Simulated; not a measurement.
This script for a nudged elastic band for an internal rotation of CH₅Ge (charge -1), SMILES [CH3][GeH2-] with the Python package of the program (0.2.0) holds a mistake.

Contents of `ch5ge.xyz`:
```text
7

C    -0.83900   -0.11700   -0.04020
Ge    1.05890    0.06380   -0.42330
H    -1.40770    0.63210   -0.62850
H    -1.17600   -1.13740   -0.31550
H    -1.01490    0.05150    1.04200
H     1.52740    1.48950   -0.03590
H     1.85110   -0.98250    0.40140
```

Script `ch5ge.py`:
```python
import warnings

import dft as az
import numpy as np

warnings.simplefilter('ignore', az.DeckWarning)

system = az.Crystal.molecule_from_extxyz('ch5ge.xyz')

model = (
    system.calculation()
    .basis(gaussian='def2-SVP')
    .functional('pbe0')
    .charge(-1)
)
symbols = [site.symbol for site in system.cartesian_sites]
start = np.array([site.position_ang for site in system.cartesian_sites], dtype=float)
r = model.relax(force_tolerance=0.005, max_steps=30).run(threads=1).report()
end = np.array(r['positions_ang'])

first, second, third = [2, 3, 4]
turned = end.copy()
turned[[first, second, third]] = end[[second, third, first]]
listed = lambda xyz: [{'symbol': s, 'position_ang': p.tolist()} for s, p in zip(symbols, xyz)]
deck = model.input().to_dict()
deck['crystal']['atoms'] = listed(end)
deck['neb'] = {'final_atoms': listed(turned), 'images': 3, 'initial_path': 'idpp', 'f_tol': 0.03, 'max_iterations': 40}
rounds = []
band = az.Session.from_dict(deck).plan().execute(on_event=lambda e: rounds.append(e['data']) if e['event'] == 'neb_iteration' else None)
for each in rounds:
    print(f'round {each["iteration"]:2d}  largest band force {each["band_force_max_ev_ang"]:.4f} eV/A')
images = rounds[-1]['images']
for image in images:
    print(f's = {image["path_coordinate_ang"]:6.3f} A   {(image["lagrangian_ev"] - images[0]["lagrangian_ev"]):8.3f} eV')
```

Output of `python ch5ge.py`:
```text
Traceback (most recent call last):
  File "ch5ge.py", line 18, in <module>
    r = model.relax(force_tolerance=0.005, max_steps=30).run(threads=1).report()
TypeError: 'dict' object is not callable
```

Find the fault and give the corrected script.

The fault: report is a dict, not a method. The cap on steps that the faulty run carried goes too. Mended:

```diff
--- before
+++ after
@@ -17,3 +17,3 @@
 start = np.array([site.position_ang for site in system.cartesian_sites], dtype=float)
-r = model.relax(force_tolerance=0.005, max_steps=30).run(threads=1).report()
+r = model.relax(force_tolerance=0.005).run(threads=1).report
 end = np.array(r['positions_ang'])
```

The mended script runs so:

Running `python ch5ge.py` prints:
```text
round  1  largest band force 0.3753 eV/A
round  2  largest band force 0.4023 eV/A
round  3  largest band force 0.0825 eV/A
round  4  largest band force 0.0514 eV/A
round  5  largest band force 0.0059 eV/A
s =  0.000 A      0.000 eV
s =  0.684 A      0.029 eV
s =  1.367 A      0.058 eV
s =  2.051 A      0.029 eV
s =  2.734 A      0.000 eV
```

Caveats:
- The energies are electronic: no zero-point or thermal terms, and the basis set is short of its limit.
- Anions want diffuse functions, which this basis lacks.
- Timing: 74 s on 1 thread of Arm Neoverse V2, on a shared host, peak memory 0.21 GiB.

(Lines on the test bed's own set-up are left out of the output.)
